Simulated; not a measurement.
# ScHgF4: from a guess to a relaxed structure, part 3 of 3

The task: take a trial cell of ScHgF4 to zero force and stress.

DFT PBE, scalar-relativistic, plane waves, PAW. Earlier steps stand in the parts before.

### Step 6. Changed: ecutwfc 300 eV, mp_grid.grid [8, 8, 5], occupations.method fermi_dirac, occupations.width 0.001

The input, input.yaml:

```yaml
crystal:
  lattice:
    - [4.1300494445, 0.0, 0.0]
    - [0.0, 4.1300494445, 0.0]
    - [0.0, 0.0, 7.5205766316]
  atoms:
    - { symbol: Sc, position: [0.5, 0.5, 0.5], spin: 1.02 }
    - { symbol: Hg, position: [0.0, 0.0, 0.0] }
    - { symbol: F, position: [0.0, 0.0, 0.6614045187] }
    - { symbol: F, position: [0.5, 0.0, 0.0] }
    - { symbol: F, position: [0.0, 0.5, 0.0] }
    - { symbol: F, position: [0.0, 0.0, 0.3385954813] }
basis:
  ecutwfc: "300 eV"
kpoints:
  mp_grid: { grid: [8, 8, 5] }
hamiltonian:
  xc: pbe
scf:
  occupations: { method: fermi_dirac, width: 0.001 }
output:
  forces: true
  eigenvalues: true
  stress: true
magnetization:
  spin_polarized: true
```

Launch:

```console
> dft run input.yaml --threads 1 --pin off --max-ram 2048MiB --backend cpu --events-out ev --progress --plain --runs-dir out
```

Log:

```text
Warning: basis.ecutwfc = 300 eV is below the records' recommended 420 eV, and the density's cutoff is lower with it unless basis.ecutrho_ratio is high enough to keep the records' density cutoff: compare with a run at a higher cutoff
Warning: where an SCF of this run starts from atoms to list the orders of its open shells, Sc (site 0, from 0) starts with 1.00 μB on its 3d shell, in the place of the 1.02 μB that the deck gives it: its open shells can hold no more by Hund's first rule. To start from spheres of the given moment, type scf.initial_density.shell_occupations: []
Warning: RAYON_NUM_THREADS=1 ignored (pool sized by the plan → 1); use --threads N
Engine: dft, aarch64-unknown-linux-gnu
Pseudopotentials: kind: paw
Pseudopotential: Sc, paw, valence charge 11, recommended cutoff 420 eV (normal), Sc.paw
Pseudopotential: Hg, paw, valence charge 20, recommended cutoff 420 eV (normal), Hg.paw
Pseudopotential: F, paw, valence charge 7, recommended cutoff 420 eV (normal), F.paw
Functional definition: PBE
  parameter kappa = 0.804
  parameter beta = 0.06672455060314922
  exchange = pbe_x(kappa = kappa, mu = beta*pi^2/3)
  correlation = pbe_c(beta = beta)
Crystal: 6 atoms, lattice volume = 128.281 Å³
Basis set: ecut = 300 eV, 1505 PW (Γ), exchange–correlation on 48×48×90 points (8 copies of the dense FFT grid, shifted against one another)
Bands: 37, of which v1, the nominal top of the filled ones, is band 30 counted from 1 (29 counted from 0)
Symmetry: 16 space group operations
Space group: P4/mmm (ITA 123), of the structure as read, at distance tolerance 5.0e-5 Å
Magnetic group: BNS 123.339 (UNI 999), of the structure as read, at distance tolerance 5.0e-5 Å
k-points: 45 of 320
Non-local potential: Sc, projectors of the file, l = 0: 3, l = 1: 2, l = 2: 3, l = 3: 1
Non-local potential: Hg, projectors of the file, l = 0: 3, l = 1: 2, l = 2: 2, l = 3: 1
Non-local potential: F, projectors of the file, l = 0: 2, l = 1: 2, l = 2: 1
PAW form: soft (Blöchl's): semilocal exchange-correlation on the pseudo side does not see the compensation charge
PAW one-centre angular grid: Sc, 590 points (default); XC on 64 Gauss nodes
PAW one-centre angular grid: Hg, 590 points (default); XC on 64 Gauss nodes
PAW one-centre angular grid: F, 110 points (default); XC on 64 Gauss nodes
Initial density: superposition of atomic densities (chi_scale 0.1, normalization cell, long waves kept (reshape's long-wave potential 0.19 eV rms))
Starting moments: Σ|m| = 1.02 μB on 1 of 6 sites
Initial wavefunctions: pseudopotential atomic-orbital guess
Functional: x = pbe(κ = 0.804, μ = 0.2195149727645171), c = pbe(β = 0.06672455060314922)
SCF iter   1: F=—  HF=-19184.037361 eV  |F-HF|=—  |Δ(HF+E_count)|=         —  Δρ=1.29e-1 (↑1.29e-1 ↓9.40e-2)  dr2=6.25e1  dr2_m=1.19e0  M=1.962 μB ∫|m|=2.528 μB  β_m=0.30  ethr=3.10e-3  ⟨swp⟩=6.0  Hψ=12361  notcnv=0
Mixer restart at iter 1: flushing history
preconditioner: auto → Resta (q_TF=auto, 2.397 Å⁻¹)  ε∞=6.7  [insulator: Δε(μ)=0.007 eV  Ē_g=9.015 eV  σ=0.001 eV  W_gap=0.86  n_scr=36 (ndim 8)  ℏωp=21.5 eV  f_vac=0.165  D(μ)=3.66/eV (n_scr^D=28)  ε∞_Penn≈6.7]
spin=Collinear: Resta preconditioning applied to the charge; magnetization (m = ρ↑ − ρ↓) channel mixes plain (no charge-response kernel on spin).
SCF iter   2: F=—  HF=-19177.535599 eV  |F-HF|=—  |Δ(HF+E_count)|=    6.50e0  Δρ=3.19e-2 (↑3.19e-2 ↓3.03e-2)  dr2=4.74e0  dr2_m=5.70e-2  M=1.140 μB ∫|m|=1.178 μB  β_m=0.30  ethr=3.10e-3  ⟨swp⟩=3.0  Hψ=8637  notcnv=0  defer=161
preconditioner: auto → none  [metal: Δε(μ)=0.001 eV  Ē_g=9.719 eV  σ=0.001 eV  W_gap=0.19  n_scr=36 (ndim 8)  ℏωp=21.5 eV  f_vac=0.167  D(μ)=60.22/eV (n_scr^D=1678)]
SCF iter   3: F=—  HF=-19176.321755 eV  |F-HF|=—  |Δ(HF+E_count)|=    1.21e0  Δρ=1.36e-2 (↑1.36e-2 ↓1.33e-2)  dr2=5.95e-1  dr2_m=2.78e-2  M=1.156 μB ∫|m|=1.205 μB  β_m=0.36  ethr=3.10e-3  ⟨swp⟩=2.4  Hψ=6604  notcnv=0  defer=177
SCF iter   4: F=—  HF=-19176.381217 eV  |F-HF|=—  |Δ(HF+E_count)|=   5.95e-2  Δρ=1.09e-2 (↑1.09e-2 ↓9.11e-3)  dr2=3.74e-1  dr2_m=1.17e-2  M=1.275 μB ∫|m|=1.297 μB  β_m=0.39  ethr=1.01e-3  ⟨swp⟩=2.0  Hψ=5985  notcnv=0  defer=177
SCF iter   5: F=—  HF=-19176.403546 eV  |F-HF|=—  |Δ(HF+E_count)|=   2.23e-2  Δρ=1.11e-2 (↑1.11e-2 ↓7.01e-3)  dr2=5.92e-1  dr2_m=3.19e-2  M=1.025 μB ∫|m|=1.049 μB  β_m=0.31  ethr=6.34e-4  ⟨swp⟩=2.0  Hψ=5227  notcnv=0  defer=177
SCF iter   6: F=—  HF=-19176.402432 eV  |F-HF|=—  |Δ(HF+E_count)|=   1.11e-3  Δρ=3.94e-3 (↑3.94e-3 ↓1.95e-3)  dr2=3.98e-2  dr2_m=5.14e-3  M=1.138 μB ∫|m|=1.154 μB  β_m=0.43  ethr=6.34e-4  ⟨swp⟩=2.1  Hψ=4555  notcnv=0  defer=169
SCF iter   7: F=—  HF=-19176.414989 eV  |F-HF|=—  |Δ(HF+E_count)|=   1.26e-2  Δρ=1.79e-3 (↑1.79e-3 ↓8.23e-4)  dr2=1.41e-2  dr2_m=8.28e-4  M=1.155 μB ∫|m|=1.168 μB  β_m=0.71  ethr=6.74e-5  ⟨swp⟩=2.0  Hψ=3890  notcnv=0  defer=169
SCF iter   8: F=—  HF=-19176.419025 eV  |F-HF|=—  |Δ(HF+E_count)|=   4.04e-3  Δρ=4.09e-3 (↑4.09e-3 ↓2.56e-3)  dr2=1.05e-1  dr2_m=3.00e-3  M=1.262 μB ∫|m|=1.272 μB  β_m=0.55  ethr=2.39e-5  ⟨swp⟩=2.1  Hψ=4388  notcnv=0  defer=170  recentre
SCF iter   9: F=—  HF=-19176.415966 eV  |F-HF|=—  |Δ(HF+E_count)|=   3.06e-3  Δρ=1.24e-3 (↑1.24e-3 ↓6.51e-4)  dr2=8.63e-3  dr2_m=2.83e-4  M=1.161 μB ∫|m|=1.173 μB  β_m=0.51  ethr=2.39e-5  ⟨swp⟩=2.0  Hψ=3905  notcnv=0  defer=170
SCF iter  10: F=—  HF=-19176.415839 eV  |F-HF|=—  |Δ(HF+E_count)|=   1.27e-4  Δρ=7.95e-4 (↑5.05e-4 ↓7.95e-4)  dr2=2.37e-3  dr2_m=2.75e-4  M=1.212 μB ∫|m|=1.223 μB  β_m=0.75  ethr=1.46e-5  ⟨swp⟩=1.2  Hψ=3719  notcnv=0  defer=170
SCF iter  11: F=—  HF=-19176.415952 eV  |F-HF|=—  |Δ(HF+E_count)|=   1.13e-4  Δρ=7.27e-4 (↑5.80e-4 ↓7.27e-4)  dr2=2.06e-4  dr2_m=4.87e-4  M=1.224 μB ∫|m|=1.235 μB  β_m=0.88  ethr=4.02e-6  ⟨swp⟩=1.1  Hψ=3432  notcnv=0  defer=171
SCF iter  12: F=-19176.412316 eV  HF=-19176.416060 eV  |F-HF|=3.74e-3  |Δ(HF+E_count)|=   1.09e-4  Δρ=1.16e-3 (↑6.10e-4 ↓1.16e-3)  dr2=4.42e-3  dr2_m=4.70e-4  M=1.249 μB ∫|m|=1.262 μB  β_m=0.85  ethr=3.48e-7  ⟨swp⟩=2.0  Hψ=5726  notcnv=0  defer=173
SCF iter  13: F=-19176.409937 eV  HF=-19176.416006 eV  |F-HF|=6.07e-3  |Δ(HF+E_count)|=   5.46e-5  Δρ=1.03e-3 (↑1.03e-3 ↓7.14e-4)  dr2=6.89e-3  dr2_m=1.67e-4  M=1.262 μB ∫|m|=1.276 μB  β_m=0.21  ethr=3.48e-7  ⟨swp⟩=2.0  Hψ=6090  notcnv=0  defer=173  recentre
SCF iter  14: F=-19176.415146 eV  HF=-19176.415867 eV  |F-HF|=7.21e-4  |Δ(HF+E_count)|=   1.38e-4  Δρ=5.93e-4 (↑5.93e-4 ↓1.46e-4)  dr2=8.51e-4  dr2_m=1.47e-4  M=1.232 μB ∫|m|=1.245 μB  β_m=0.73  ethr=3.48e-7  ⟨swp⟩=2.4  Hψ=5480  notcnv=0  defer=172
SCF iter  15: F=-19176.415816 eV  HF=-19176.415201 eV  |F-HF|=6.15e-4  |Δ(HF+E_count)|=   6.66e-4  Δρ=1.32e-3 (↑1.25e-3 ↓1.32e-3)  dr2=8.45e-5  dr2_m=1.92e-3  M=1.221 μB ∫|m|=1.238 μB  β_m=0.56  ethr=3.48e-7  ⟨swp⟩=2.5  Hψ=6458  notcnv=0  defer=172  recentre
SCF iter  16: F=-19176.415979 eV  HF=-19176.415941 eV  |F-HF|=3.77e-5  |Δ(HF+E_count)|=   7.40e-4  Δρ=3.44e-4 (↑3.44e-4 ↓3.17e-4)  dr2=1.24e-5  dr2_m=1.27e-4  M=1.222 μB ∫|m|=1.234 μB  β_m=0.78  ethr=1.43e-7  ⟨swp⟩=2.8  Hψ=6744  notcnv=0  defer=172
SCF iter  17: F=-19176.415998 eV  HF=-19176.415996 eV  |F-HF|=2.37e-6  |Δ(HF+E_count)|=   5.45e-5  Δρ=1.40e-4 (↑1.10e-4 ↓1.40e-4)  dr2=4.77e-6  dr2_m=1.74e-5  M=1.220 μB ∫|m|=1.232 μB  β_m=0.64  ethr=2.09e-8  ⟨swp⟩=2.0  Hψ=6398  notcnv=0  defer=172
SCF iter  18: F=-19176.415991 eV  HF=-19176.415992 eV  |F-HF|=7.12e-7  |Δ(HF+E_count)|=   3.36e-6  Δρ=1.44e-4 (↑1.44e-4 ↓1.00e-4)  dr2=8.14e-6  dr2_m=1.72e-5  M=1.222 μB ∫|m|=1.234 μB  β_m=0.72  ethr=8.08e-9  ⟨swp⟩=2.0  Hψ=5448  notcnv=0  defer=172
SCF iter  19: F=-19176.415998 eV  HF=-19176.416002 eV  |F-HF|=4.24e-6  |Δ(HF+E_count)|=   1.01e-5  Δρ=4.57e-5 (↑7.32e-6 ↓4.57e-5)  dr2=4.88e-6  dr2_m=5.65e-7  M=1.221 μB ∫|m|=1.233 μB  β_m=0.74  ethr=8.08e-9  ⟨swp⟩=2.0  Hψ=6398  notcnv=0  defer=172
SCF iter  20: F=-19176.416002 eV  HF=-19176.416002 eV  |F-HF|=2.41e-7  |Δ(HF+E_count)|=   2.53e-7  Δρ=1.18e-5 (↑6.94e-6 ↓1.18e-5)  dr2=3.51e-7  dr2_m=6.07e-8  M=1.220 μB ∫|m|=1.232 μB  β_m=0.87  ethr=8.08e-9  ⟨swp⟩=1.4  Hψ=3385  notcnv=0  defer=172
SCF iter  21: F=-19176.416002 eV  HF=-19176.416002 eV  |F-HF|=2.37e-7  |Δ(HF+E_count)|=   2.46e-8  Δρ=1.04e-5 (↑1.04e-5 ↓8.14e-6)  dr2=3.71e-7  dr2_m=5.45e-8  M=1.219 μB ∫|m|=1.231 μB  β_m=0.85  ethr=5.95e-10  ⟨swp⟩=2.0  Hψ=3669  notcnv=0  defer=172
SCF iter  22: F=-19176.415657 eV  HF=-19176.416012 eV  |F-HF|=3.55e-4  |Δ(HF+E_count)|=   9.69e-6  Δρ=4.35e-4 (↑1.35e-4 ↓4.35e-4)  dr2=4.19e-4  dr2_m=7.74e-5  M=1.228 μB ∫|m|=1.240 μB  β_m=0.87  ethr=5.95e-10  ⟨swp⟩=3.0  Hψ=7905  notcnv=0  defer=172  recentre
SCF iter  23: F=-19176.415981 eV  HF=-19176.416002 eV  |F-HF|=2.18e-5  |Δ(HF+E_count)|=   9.45e-6  Δρ=7.74e-5 (↑5.83e-5 ↓7.74e-5)  dr2=2.65e-5  dr2_m=2.64e-6  M=1.222 μB ∫|m|=1.234 μB  β_m=0.87  ethr=5.95e-10  ⟨swp⟩=3.1  Hψ=7998  notcnv=0  defer=172  recentre
SCF iter  24: F=-19176.416002 eV  HF=-19176.416002 eV  |F-HF|=1.10e-7  |Δ(HF+E_count)|=   1.73e-7  Δρ=6.09e-6 (↑6.09e-6 ↓5.32e-6)  dr2=1.16e-7  dr2_m=3.58e-9  M=1.220 μB ∫|m|=1.232 μB  β_m=0.66  ethr=5.95e-10  ⟨swp⟩=2.0  Hψ=6044  notcnv=0  defer=172
SCF iter  25: F=-19176.416002 eV  HF=-19176.416002 eV  |F-HF|=9.53e-9  |Δ(HF+E_count)|=   3.31e-8  Δρ=2.54e-6 (↑2.54e-6 ↓1.97e-6)  dr2=1.51e-8  dr2_m=1.73e-9  M=1.220 μB ∫|m|=1.232 μB  β_m=0.61  ethr=1.96e-10  ⟨swp⟩=2.0  Hψ=5213  notcnv=0  defer=172
SCF iter  26: F=-19176.416002 eV  HF=-19176.416002 eV  |F-HF|=1.72e-8  |Δ(HF+E_count)|=   1.81e-9  Δρ=2.41e-6 (↑2.07e-6 ↓2.41e-6)  dr2=2.23e-8  dr2_m=2.24e-9  M=1.220 μB ∫|m|=1.232 μB  β_m=0.46  ethr=2.56e-11  ⟨swp⟩=2.0  Hψ=5317  notcnv=0  defer=172
SCF iter  27: F=-19176.416002 eV  HF=-19176.416002 eV  |F-HF|=4.51e-10  |Δ(HF+E_count)|=  3.06e-10  Δρ=9.49e-7 (↑9.49e-7 ↓2.06e-7)  dr2=1.43e-9  dr2_m=3.09e-10  M=1.220 μB ∫|m|=1.232 μB  β_m=0.54  ethr=2.56e-11  ⟨swp⟩=2.0  Hψ=4064  notcnv=0  defer=172
SCF iter  28: F=-19176.416002 eV  HF=-19176.416002 eV  |F-HF|=1.38e-10  |Δ(HF+E_count)|=  3.78e-10  Δρ=3.44e-7 (↑3.44e-7 ↓2.34e-7)  dr2=2.27e-10  dr2_m=5.75e-11  M=1.220 μB ∫|m|=1.232 μB  ethr=2.43e-12  ⟨swp⟩=7.0  Hψ=11171  notcnv=0
SCF 1 converged in 28 iterations: F = -19176.416002 eV  dr2 = 2.27e-10
at 3 of the mixer's solves, the last at iteration 21, it left a direction of its history that read negative out of its fit and stepped the other way along it
SCF converged after 28 iterations
Magnetization: 1.2196 μB (30.1098 up, 28.8902 down)
Absolute magnetization: 1.2314 μB (∫|ρ↑−ρ↓|, with the PAW one-centre terms)
Spin contamination: 0.0020 ħ² per cell (⟨S²⟩ above its minimum at these occupations)
Per-site moments (μB) at R_I (Å): [(0.9633395594271055, 1.304576382473352), (0.01625191384567833, 0.851822697928125), (-0.0005773620371078213, 1.0014304175451392), (0.010961773538946503, 0.851822697928125), (0.010961773538946739, 0.851822697928125), (-0.0005773620371077659, 1.0014304175451392)]
Free energy (F): -19176.416002 eV
Harris-Foulkes:  -19176.416002 eV  (|F-HF|=1.38e-10)
Internal energy: -19176.415872 eV  (E = F + TS)
E sigma→0 (E₀):  -19176.415937 eV
Entropy (-TS):   -0.000130 eV (-0.022 meV/atom)
Fermi energy:    4.113377 eV
--- Per-component energies (eV) ---
  E_band       = -964.982423
  E_kinetic    = 1704.915845
  E_local      = -8315.675298  (includes V_loc(G=0)·N_el)
  E_nonlocal   = 436.556440
  E_hartree    = 3412.530500
  E_xc         = -644.672387
  E_vxc        = -801.009389  (∫ρ·V_xc dr)
  E_paw        = -11696.252398  (= ΣΔE_a)
  E_vpaw       = -814.876841  (= ΣTr[D̂ρ^β])
  E_aug_tail   = 0.046608  (compensation charges beyond the density's cutoff)
  E_ewald      = -4073.865182
  E_smearing   = -0.000130  (= −TS)
  E_closure    = 0.000000  (closes the sum)
  Σ components = -19176.416002   (vs F -19176.416002, Δ=0.00e0)
--- Forces (eV/Å), atoms counted from 1 ---
  atom   1  Sc     0.00000000     0.00000000     0.00000000
  atom   2  Hg    -0.00000000     0.00000000     0.00000000
  atom   3  F      0.00000000     0.00000000     0.04466730
  atom   4  F      0.00000000    -0.00000000     0.00000000
  atom   5  F      0.00000000     0.00000000     0.00000000
  atom   6  F      0.00000000     0.00000000    -0.04466730
  max |Σ_I F_I| component: 6.94e-18 eV/Å
--- Stress (GPa, compression-positive) ---
       -0.575718       0.000000       0.000000
        0.000000      -0.575718       0.000000
        0.000000       0.000000      -0.229842
  P = ⅓ Tr σ = -0.4604 GPa (-4.604 kbar)
--- Band table (eV; the first three rows and the last of 90) ---
  k-point 0 ↑: bands = ["-109.3413", "-57.8901", "-57.8901", "-57.7807", "-47.5855", "-26.2289", "-26.1498", "-26.1498", "-19.3359", "-19.0451", "-17.8801", "-17.5561", "-1.6818", "-1.6818", "-1.6253", "-1.3859", "-1.3260", "-1.3260", "-0.4517", "-0.3723", "0.2722", "0.3619", "0.3619", "0.6269", "0.6269", "0.6508", "1.0447", "1.0447", "1.6466", "3.5283", "3.5373", "4.0725", "4.9952", "4.9952", "5.0449", "5.9873", "7.7591"]
  k-point 1 ↑: bands = ["-109.3413", "-57.8899", "-57.8899", "-57.7815", "-47.5855", "-26.2297", "-26.1496", "-26.1496", "-19.3374", "-19.0443", "-17.8803", "-17.5574", "-1.6801", "-1.6801", "-1.5398", "-1.3854", "-1.3304", "-1.3304", "-0.5292", "-0.3714", "0.2658", "0.3634", "0.3634", "0.4516", "0.6459", "0.6459", "1.0376", "1.0376", "1.7197", "3.5305", "3.6614", "4.0999", "4.9947", "4.9947", "5.0452", "5.7479", "7.9789"]
  k-point 2 ↑: bands = ["-109.3413", "-57.8894", "-57.8894", "-57.7809", "-47.5855", "-26.2291", "-26.1492", "-26.1492", "-19.3356", "-19.0428", "-17.8755", "-17.5597", "-1.6747", "-1.6747", "-1.3830", "-1.3560", "-1.3335", "-1.3335", "-0.6446", "-0.3712", "0.2351", "0.2807", "0.3742", "0.3742", "0.6975", "0.6975", "1.0068", "1.0068", "1.8231", "3.5329", "3.8458", "4.2273", "4.9962", "4.9962", "5.0470", "5.3608", "8.3206"]
  k-point 44 ↓: bands = ["-109.3298", "-57.8738", "-57.8738", "-57.7754", "-46.7222", "-25.3319", "-25.3000", "-25.3000", "-18.9219", "-18.9219", "-17.8590", "-17.5541", "-4.7650", "-4.5776", "-2.9501", "-2.2305", "-2.2305", "-0.9579", "0.1525", "0.3758", "0.3758", "0.7263", "0.7263", "0.9304", "1.3275", "1.3275", "1.4910", "2.5863", "4.6897", "5.2136", "5.2907", "5.2907", "5.5848", "6.1229", "7.7967", "9.3508", "9.3508"]
```

Run time: 33 s. Hardware: 1 thread of Arm Neoverse V2, shared host; peak memory 0.47 GiB.

| run | ending | energy change | pressure (GPa) | gap (eV) | abs. moment (μB) | force (eV/Å) | cycles | time |
| --- | --- | --- | --- | --- | --- | --- | --- | --- |
| step 5 | converged | 0 | 0.0 | 0.00 | 1.19 | 0.00 | - | 4 min |
| variant | converged | +457.4 meV/atom (σ→0) | -0.5 | 0.00 | 1.23 | 0.04 | 28 | 33 s |

Changing the cutoff, k-point mesh and smearing moves the energy by +457.4 meV/atom (σ→0 values), and the pressure goes from 0.0 to -0.5 GPa and the largest force goes from 0.00 to 0.04 eV/Å. More than one kind of setting changed, and this run alone doesn't tell their shares apart. The log warns that the cutoff is under what these potentials recommend, so the shift holds truncation error. The variant is not converged in its settings.

### Step 7. Results

The summary covers parts 1 to 3. Changes of volume or cell count from the first structure of part 1.

| quantity | value |
| --- | --- |
| symmetry at the end (tolerance 0.05 Å) | space group P4/mmm (No. 123) |
| conventional cell | a = 4.130 Å, b = 4.130 Å, c = 7.521 Å, α = 90.00°, β = 90.00°, γ = 90.00° |
| volume | 21.38 Å³/atom |
| energy over the elements (uncorrected; H, N, O, F and Cl as molecules) | -1.26 eV/atom |
| gap on the mesh | none (metal) |
| total moment | 1.17 μB/cell |

In words: The space group P4/mmm (No. 123) is kept, and the volume per atom grows by 18.9 % from the first guess. A negative formation energy is needed for stability but isn't enough; other structures and compounds were not set against it here. No finished test with a distortion of lower symmetry is shown, so the end may be a saddle point. The runs treat Hg without spin-orbit coupling. An odd count of electrons in a cell without spin polarisation forces a partly filled band, so those cells are metals by count; spin or a larger cell could change that. Other magnetic orders were not searched.
